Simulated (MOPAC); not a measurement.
# CH3Br2OSi (SMILES CO[Si](Br)Br) at PM7- (COSMO acetone)

What is the energy difference between two shapes of CH3Br2OSi at PM7- (COSMO acetone)? 

The results are computed with MOPAC 23.2.5.

6 further runs of the same task are left out: 1 that didn't finish, 5 set aside as unsound or not needed.

## (1) The structure to begin with

CH3Br2OSi: 8 atoms, total charge 0, spin state doublet. As SMILES, `CO[Si](Br)Br`. Geometry: relaxed at GFN2-xTB. This is one conformer, not always the lowest.

Bond lengths: C1–O2 1.393 Å, O2–Si3 1.609 Å, Si3–Br4 2.248 Å, Si3–Br5 2.222 Å, C1–H6 1.090 Å, C1–H7 1.092 Å, C1–H8 1.093 Å. Angles: C1–O2–Si3 132.4°, O2–Si3–Br4 108.0°, O2–Si3–Br5 101.2°, Br4–Si3–Br5 111.2°, O2–C1–H6 107.6°, O2–C1–H7 110.0°, O2–C1–H8 111.0°, H6–C1–H7 109.4°, H6–C1–H8 109.5°, H7–C1–H8 109.3°.

## (2) A single-point energy at PM7- (COSMO acetone)

Contents of job.mop:

```
PM7- 1SCF DOUBLET UHF EPS=20.5 THREADS=1 AUX(PRECISION=6)
CH3Br2OSi, PM7-
CO[Si](Br)Br
C     0.000000  0    0.000000  0    0.000000  0   0   0   0
O     1.393030  1    0.000000  0    0.000000  0   1   0   0
Si    1.609423  1  132.375000  1    0.000000  0   2   1   0
Br    2.247520  1  107.973190  1   47.786140  1   3   2   1
Br    2.222319  1  101.247530  1  164.643530  1   3   2   1
H     1.089892  1  107.634630  1 -159.295080  1   1   2   3
H     1.091733  1  109.378300  1  119.512610  1   1   6   2
H     1.092702  1  109.493080  1  119.709700  1   1   6   7
```

On the command line:

```bash
mopac job.mop
```

job.out:

```text
MOPAC v23.2.5
PM7- CALCULATION RESULTS
[...]
           Empirical Formula: C H3 O Si Br2  =     8 atoms
      MOLECULAR POINT GROUP   :   C1
[...]
     SCF FIELD WAS ACHIEVED
[...]
          FINAL HEAT OF FORMATION =        -91.60572 KCAL/MOL =    -383.27834 KJ/MOL
          VAN DER WAALS AREA      =        148.92 SQUARE ANGSTROMS
          DIELECTRIC ENERGY       =         -0.15858 EV
          COSMO AREA              =        148.92 SQUARE ANGSTROMS
          COSMO VOLUME            =        145.49 CUBIC ANGSTROMS
          IONIZATION POTENTIAL    =          9.792374 EV
          ALPHA SOMO LUMO (EV)    =         -9.792 -1.204
          BETA  SOMO LUMO (EV)    =        -10.498 -2.052
          NO. OF ALPHA ELECTRONS  =         16
          NO. OF BETA  ELECTRONS  =         15
          MOLECULAR WEIGHT        =        218.9276         POINT GROUP:  C1
[...]
                             CARTESIAN COORDINATES
   1    C        0.000000000     0.000000000     0.000000000
   2    O        1.393030000     0.000000000     0.000000000
   3   Si        2.477749093     1.188960421     0.000000000
   4   Br        1.884016964     2.669415252     1.583376709
   5   Br        4.322607780     0.092595405     0.577219122
   6    H       -0.330178369    -0.971591276     0.367229096
   7    H       -0.373756276     0.149815932    -1.014762226
   8    H       -0.391863888     0.787311683     0.648521910
           Empirical Formula: C H3 O Si Br2  =     8 atoms
      MOLECULAR POINT GROUP   :   C1
[...]
              NET ATOMIC CHARGES AND DIPOLE CONTRIBUTIONS
  ATOM NO.   TYPE          CHARGE      No. of ELECS.   s-Pop       p-Pop       d-Pop
    1          C          -0.098341        4.0983     1.07349     3.02485
    2          O          -0.497192        6.4972     1.72794     4.76925
    3         Si           0.321381        3.6786     0.74239     2.64283     0.29340
    4         Br          -0.100355        7.1004     1.91029     5.18809     0.00197
    5         Br          -0.065229        7.0652     1.90468     5.15861     0.00194
    6          H           0.155008        0.8450     0.84499
    7          H           0.144468        0.8555     0.85553
    8          H           0.140260        0.8597     0.85974
 DIPOLE           X         Y         Z       TOTAL
 POINT-CHG.    -2.534     0.431    -0.938     2.736
 HYBRID        -0.040    -0.110    -0.644     0.655
 SUM           -2.573     0.320    -1.582     3.038
[...]
                    (S**2)  =    0.753495
[...]
 * JOB ENDED NORMALLY *
[...]
```

It took 0.06 s on 1 thread of Arm Neoverse N1, shared host.

## (3) The distorted shape at the same level

Contents of calc.mop:

```
1SCF UHF EPS=20.5 PM7- THREADS=1 AUX(PRECISION=6)
PM7- energy

C     0.000000  0    0.000000  0    0.000000  0   0   0   0
O     1.426980  1    0.000000  0    0.000000  0   1   0   0
Si    1.614922  1  130.828270  1    0.000000  0   2   1   0
Br    2.255488  1  108.360400  1   46.599740  1   3   2   1
Br    2.231138  1  101.004670  1  164.422610  1   3   2   1
H     1.042087  1  105.339960  1 -159.608180  1   1   2   3
H     1.093690  1  109.775800  1  113.636640  1   1   6   2
H     1.100216  1  112.040850  1  126.210470  1   1   6   7
```

On the command line:

```bash
mopac calc.mop
```

calc.out:

```text
MOPAC v23.2.5
PM7- CALCULATION RESULTS
[...]
           Empirical Formula: C H3 O Si Br2  =     8 atoms
      MOLECULAR POINT GROUP   :   C1
[...]
     SCF FIELD WAS ACHIEVED
[...]
          FINAL HEAT OF FORMATION =        -90.32379 KCAL/MOL =    -377.91473 KJ/MOL
          VAN DER WAALS AREA      =        149.53 SQUARE ANGSTROMS
          DIELECTRIC ENERGY       =         -0.16509 EV
          COSMO AREA              =        149.53 SQUARE ANGSTROMS
          COSMO VOLUME            =        146.07 CUBIC ANGSTROMS
          IONIZATION POTENTIAL    =          9.795176 EV
          ALPHA SOMO LUMO (EV)    =         -9.795 -1.221
          BETA  SOMO LUMO (EV)    =        -10.519 -2.051
          NO. OF ALPHA ELECTRONS  =         16
          NO. OF BETA  ELECTRONS  =         15
          MOLECULAR WEIGHT        =        218.9276         POINT GROUP:  C1
[...]
                             CARTESIAN COORDINATES
   1    C        0.000000000     0.000000000     0.000000000
   2    O        1.426980000     0.000000000     0.000000000
   3   Si        2.482806361     1.221967168     0.000000000
   4   Br        1.834362749     2.721178158     1.555349931
   5   Br        4.357582814     0.164947290     0.588131790
   6    H       -0.275679635    -0.941981588     0.350166735
   7    H       -0.300044189     0.108289613    -1.046137974
   8    H       -0.384784512     0.807495418     0.640599154
           Empirical Formula: C H3 O Si Br2  =     8 atoms
      MOLECULAR POINT GROUP   :   C1
[...]
              NET ATOMIC CHARGES AND DIPOLE CONTRIBUTIONS
  ATOM NO.   TYPE          CHARGE      No. of ELECS.   s-Pop       p-Pop       d-Pop
    1          C          -0.084989        4.0850     1.08074     3.00425
    2          O          -0.502578        6.5026     1.74613     4.75645
    3         Si           0.320705        3.6793     0.74336     2.64547     0.29047
    4         Br          -0.103778        7.1038     1.91186     5.18997     0.00194
    5         Br          -0.069724        7.0697     1.90653     5.16129     0.00190
    6          H           0.146168        0.8538     0.85383
    7          H           0.147852        0.8521     0.85215
    8          H           0.146344        0.8537     0.85366
 DIPOLE           X         Y         Z       TOTAL
 POINT-CHG.    -2.671     0.454    -1.019     2.895
 HYBRID         0.006    -0.147    -0.609     0.627
 SUM           -2.665     0.307    -1.628     3.138
[...]
                    (S**2)  =    0.753487
[...]
 * JOB ENDED NORMALLY *
[...]
```

Wall time 0.06 s (1 thread of Arm Neoverse N1, shared host).

## (4) Outcome

At PM7- (COSMO acetone):

| quantity | value |
| --- | --- |
| first shape: dipole moment | 3.04 D |
| first shape: HOMO energy (over α and β) | -9.79 eV |
| first shape: LUMO energy (over α and β) | -2.05 eV |
| first shape: heat of formation | -91.6 kcal/mol |
| first shape: ⟨S²⟩ | 0.753 |
| distorted shape: dipole moment | 3.14 D |
| distorted shape: HOMO energy (over α and β) | -9.79 eV |
| distorted shape: LUMO energy (over α and β) | -2.05 eV |
| distorted shape: heat of formation | -90.3 kcal/mol |
| distorted shape: ⟨S²⟩ | 0.753 |
| energy change with the atoms displaced | 0.056 eV |

**Reading.** With the atoms displaced the energy rises by 0.06 eV (5.4 kJ/mol). The first shape isn't relaxed at this level, so the change isn't measured from a minimum.
